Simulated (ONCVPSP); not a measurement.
**An ONCV potential for carbon, from input to tests**

Do these settings give a usable potential? It is generated, then checked for transferability, scattering, ghosts and hardness.

Program: ONCVPSP 4.0.1.1 (patched build). Reference atom: PBE, scalar-relativistic, spherical and spin-unpolarised. All values are calculated.

**1. Starting point**

The settings as typed:

* element: carbon (C, Z = 6)
* type: optimised norm-conserving Vanderbilt (ONCV)
* frozen core: [He]
* valence charge: 4
* reference configuration: 2s2 (charge +2)
* partial waves: 2s: rc 1.20 bohr, ncon 5, nbas 8, qcut 5.6 1/bohr, 2 projectors, debl 1.9 Ha; p scattering state at 0.28 Ha: rc 1.30 bohr, ncon 4, nbas 7, qcut 6.6 1/bohr, 1 projector
* local potential: polynomial inside 1.00 bohr (lpopt 5, dvloc0 0 Ha)
* core correction: not asked for

An earlier all-electron run gives the scale for the radii.

All-electron outer shells of the reference configuration (PBE, scalar-relativistic, ld1.x):

| shell | level (eV) | outermost node (bohr) | outermost maximum (bohr) |
| --- | --- | --- | --- |
| 1s | -308.54 | – | 0.17 |
| 2s | -40.38 | 0.37 | 1.13 |
| 2p | -31.77 | – | 1.02 |

**2. The generation run**

C.dat reads:

```
# ATOM AND REFERENCE CONFIGURATION
# atsym  z   nc   nv     iexc    psfile
  C 6.00    1    1        4      upf
#
#   n    l    f
    1    0    2.00
    2    0    2.00
#
# PSEUDOPOTENTIAL AND OPTIMIZATION
# lmax
    1
#
#   l,   rc,      ep,       ncon, nbas, qcut
    0    1.20    0.00    5    8    5.60
    1    1.30    0.28    4    7    6.60
#
# LOCAL POTENTIAL
# lloc, lpopt,  rc(5),   dvloc0
    4    5    1.00    0.00
#
# VANDERBILT-KLEINMAN-BYLANDER PROJECTORs
# l, nproj, debl
    0    2    1.90
    1    1    3.40
#
# MODEL CORE CHARGE
# icmod, fcfact, rcfact
    0    0.00    0.00
#
# LOG DERIVATIVE ANALYSIS
# epsh1, epsh2, depsh
   -3.00    5.00    0.02
#
# OUTPUT GRID
# rlmax, drl
    6.00    0.01
#
# TEST CONFIGURATIONS
# ncnf
    4
# nvcnf
#   n    l    f
    2
    2    0    2.00
    2    1    2.00
#
    2
    2    0    2.00
    2    1    1.00
#
    1
    2    0    1.00
#
    2
    2    0    2.00
    2    1    1.50
#
```

On the command line:

```console
$ oncvpsp.x < C.dat > C.out
```

The output, C.out (without the consistency checks and plot data):

```text
ONCVPSP  (Optimized Norm-Conservinng Vanderbilt PSeudopotential)
scalar-relativistic version 4.0.1.1, modified

#   n    l    f        energy (Ha)
    1    0    2.00    -1.1338750E+01
    2    0    2.00    -1.4838978E+00

Reference configufation results
  iterations    24
  all-electron total energy (Ha)   -3.64779494D+01

Begin loop to  construct optimized pseudo wave functions
and semi-local pseudopoentials for all angular momenta

   Wellstate for l =  0  n =  4
     eigenvalue =   0.4161
     asymptotic potential =   0.9161
     half-point radius =  4.3617

Calculating optimized projector #   1

 for l=   0

    Fraction of norm inside rc  0.436600
    Optimizing pswf for qcut=   5.59 a_B^-1,  ecut=  15.61 Ha
    Residual kinetic energy error=  4.84D-03 Ha

    Energy error per electron        Cutoff
         Ha          eV             Ha
         0.01000     0.27211       13.25
         0.00100     0.02721       39.01
         0.00010     0.00272       96.28
         0.00001     0.00027      115.08

Calculating optimized projector #   2

 for l=   0

    Fraction of norm inside rc  0.054299
    Optimizing pswf for qcut=   5.59 a_B^-1,  ecut=  15.61 Ha
    Residual kinetic energy error=  1.83D-03 Ha

    Energy error per electron        Cutoff
         Ha          eV             Ha
         0.01000     0.27211        9.81
         0.00100     0.02721       17.45
         0.00010     0.00272       47.15
         0.00001     0.00027      137.29

WARNING wellstate: moderately localized bound state found for n= 2 l=  1
WARNING scattering state with energy  0.05000000
WARNING will be used for the first projector

   Wellstate for l =  1  n =  4
     eigenvalue =   0.0500
     asymptotic potential =   0.5500
     half-point radius =  7.3457

Calculating optimized projector #   1

 for l=   1

    Fraction of norm inside rc  0.051550
    Optimizing pswf for qcut=   6.61 a_B^-1,  ecut=  21.87 Ha
    Residual kinetic energy error=  6.73D-04 Ha

    Energy error per electron        Cutoff
         Ha          eV             Ha
         0.01000     0.27211       13.24
         0.00100     0.02721       20.54
         0.00010     0.00272       67.83
         0.00001     0.00027       88.60

Construct Vanderbilt / Kleinmman-Bylander projectors

B matrix Hermiticity error, ll=   0
   1   2   -6.5102E-05

  Orthonormal projector coefficients  9.2032E+00  3.0848E+00

Pseudoatom total energy   -4.090327

Diagnostic tests using Vanderbilt-Kleinman-Bylander pseudopotentials
  1 or more projectors used as specified by nproj input data

   l    rcore       rmatch      e in        delta e   norm test  slope test

   0   1.2071562   1.2438081  -1.4838978  -0.0000092   1.0000368   1.0000794
   0   1.2071562   1.2438081   0.4161022   0.0000032   1.0001438   1.0001438

   1   1.3047798   1.3443958   0.0500000  -0.0000006   0.9999988   0.9999988

 Testing for bound ghosts
   n   l    E NL Schr. Eq   E Basis Diag.   E Cutoff

   1   0       -1.483907       -1.475998    179.03

   2   1       -1.160312       -1.154513     95.28

 Testing for highly-localized positive-energy ghosts
       l    <radius>/rc     E Basis Diag.   E Cutoff

Test configuration 0

   n   l     f        eae           eps        diff
   1   0  2.0000  -11.33875003
   2   0  2.0000   -1.48389780   -1.48390700   -9.20D-06

    Total energies and differences
      AE_ref= -3.64779494D+01  AE_tst= -3.64779494D+01  dif=  0.00D+00
      PS_ref= -4.09032701D+00  PS_tst= -4.09032701D+00  dif=  8.88D-16
      PSP excitation error= -8.88D-16

Test configuration 1

   n   l     f        eae           eps        diff
   1   0  2.0000  -10.04653975
   2   0  2.0000   -0.50533470   -0.50620645   -8.72D-04
   2   1  2.0000   -0.19423794   -0.19268975    1.55D-03

    Total energies and differences
      AE_ref= -3.64779494D+01  AE_tst= -3.77648101D+01  dif= -1.29D+00
      PS_ref= -4.09032701D+00  PS_tst= -5.37237726D+00  dif= -1.28D+00
      PSP excitation error= -4.81D-03

Test configuration 2

   n   l     f        eae           eps        diff
   1   0  2.0000  -10.59828850
   2   0  2.0000   -0.94660504   -0.94803213   -1.43D-03
   2   1  1.0000   -0.62491307   -0.62326216    1.65D-03

    Total energies and differences
      AE_ref= -3.64779494D+01  AE_tst= -3.73656641D+01  dif= -8.88D-01
      PS_ref= -4.09032701D+00  PS_tst= -4.97480083D+00  dif= -8.84D-01
      PSP excitation error= -3.24D-03

Test configuration 3

   n   l     f        eae           eps        diff
   1   0  2.0000  -12.19649715
   2   0  1.0000   -2.06185373   -2.05718960    4.66D-03

    Total energies and differences
      AE_ref= -3.64779494D+01  AE_tst= -3.47068548D+01  dif=  1.77D+00
      PS_ref= -4.09032701D+00  PS_tst= -2.32093000D+00  dif=  1.77D+00
      PSP excitation error=  1.70D-03

Test configuration 4

   n   l     f        eae           eps        diff
   1   0  2.0000  -10.29720877
   2   0  2.0000   -0.71206079   -0.71310719   -1.05D-03
   2   1  1.5000   -0.39397036   -0.39239744    1.57D-03

    Total energies and differences
      AE_ref= -3.64779494D+01  AE_tst= -3.76191655D+01  dif= -1.14D+00
      PS_ref= -4.09032701D+00  PS_tst= -5.22751848D+00  dif= -1.14D+00
      PSP excitation error= -4.02D-03
```

It took 1.7 s on 1 thread of Neoverse-V2, shared host.

The projector energies used in the p channel were 0.050 Ha; the program set a typed value aside.

Partial waves on a coarse radial grid (AE all-electron, PS pseudo):

```csv
r (bohr),2s AE,2s PS
0.065,-0.3140,0.0410
0.130,-0.4041,0.0853
0.195,-0.3654,0.1348
0.260,-0.2564,0.1893
0.325,-0.1137,0.2475
0.390,0.0403,0.3085
0.455,0.1919,0.3725
0.520,0.3330,0.4407
0.585,0.4591,0.5138
0.650,0.5685,0.5901
0.715,0.6612,0.6657
0.780,0.7373,0.7356
0.845,0.7973,0.7949
0.910,0.8422,0.8408
0.975,0.8733,0.8728
1.040,0.8919,0.8918
1.105,0.8997,0.8997
1.170,0.8981,0.8980
1.235,0.8885,0.8885
1.300,0.8723,0.8722
1.365,0.8506,0.8506
1.430,0.8247,0.8247
1.495,0.7954,0.7954
1.560,0.7637,0.7637
1.625,0.7303,0.7303
1.690,0.6958,0.6958
```

**3. Transferability, from the output's test configurations**

Energies count from the reference configuration 2s2; the error is all-electron less pseudo.

```tsv
valence configuration	charge	ΔE all-electron (eV)	error AE − PS (meV)
2s2 2p2	0	-35.017	-131
2s2 2p1	+1	-24.156	-88
2s1	+3	48.194	+46
2s2 2p1.5	+0.5	-31.054	-109
```

**4. Scattering by logarithmic derivatives**

Taken from the files of the generation run. The phase is arctan(r·R′/R) of the radial function R, unwrapped, with energies in Ha. A pole is an energy at which the radial function vanishes at the test radius. The pseudo phase is shifted by a multiple of π to meet the all-electron one at the reference energy. Levels narrower than the energy grid can be missing from the poles. The last column is the largest difference on the grid between −0.5 and +0.5 Ha.

| channel | radius (bohr) | reference (Ha) | poles AE | poles PS | window around the reference with phases within 0.05 rad (Ha) | largest difference near zero (rad) |
| --- | --- | --- | --- | --- | --- | --- |
| s | 1.22 | -1.48 | 1.95 | 1.95 | the whole range | 0.000 |
| p | 1.32 | 0.05 | 0.55 | 0.56 | below 2.6 | 0.001 |

Phases (rad) along the scan:

```csv
E (Ha),p AE,p PS,s AE,s PS
-2.98,0.764,0.777,0.314,0.314
-2.54,0.501,0.522,-0.059,-0.059
-2.10,0.056,0.085,-0.463,-0.463
-1.66,-0.513,-0.490,-0.792,-0.792
-1.22,-0.951,-0.941,-1.022,-1.022
-0.78,-1.212,-1.208,-1.178,-1.178
-0.34,-1.372,-1.372,-1.287,-1.287
0.10,-1.483,-1.483,-1.368,-1.368
0.54,-1.569,-1.568,-1.431,-1.431
0.98,-1.643,-1.640,-1.482,-1.482
1.42,-1.716,-1.709,-1.525,-1.525
1.86,-1.797,-1.782,-1.563,-1.563
2.30,-1.897,-1.867,-1.598,-1.599
2.74,-2.041,-1.978,-1.632,-1.633
3.18,-2.276,-2.139,-1.666,-1.667
3.62,-2.703,-2.401,-1.702,-1.704
4.06,-3.336,-2.833,-1.740,-1.745
4.50,-3.852,-3.389,-1.785,-1.792
4.94,-4.139,-3.829,-1.839,-1.852
```

**5. Convergence and ghost test**

From the same output: the cutoffs (Ha) at which the residual kinetic energy of the hardest occupied pseudo-wave falls to 1 and 0.1 mHa per electron are 39 Ha and 96 Ha.

The program's own ghost test: no bound ghost flagged; no localised positive-energy state flagged.

Cutoff (Ha) at which the first wave of each channel reaches a given error (Ha per electron):

```csv
error,s,p
1.0e-02,13.2,13.2
3.2e-03,17.3,17.0
1.0e-03,39.0,20.5
3.2e-04,81.7,27.7
1.0e-04,96.3,67.8
3.2e-05,106.5,80.8
1.0e-05,115.1,88.6
```

**6. What came out**

| quantity | value |
| --- | --- |
| cutoffs for 1 and 0.1 mHa per electron, occupied waves | 39 Ha and 96 Ha |
| bound ghosts | none found |
| GHOST(+) flags | none at low energy |
| largest test error (AE − PS) | -131 meV, for 2s2 2p2 |
| largest phase difference near zero energy, channels read | 0.001 rad |
| projector energies reset by the program | p: 0.050 Ha |

**Reading.** By total energies transferability is poor: the largest error is 131 meV on 35.0 eV, for 2s2 2p2. It counts as hard, with 39 Ha needed at the looser tolerance. It is free of bound ghosts as far as tested. Near zero energy the phases of the channels with partial waves agree within 0.001 rad. All of this concerns the isolated atom, not yet a solid.
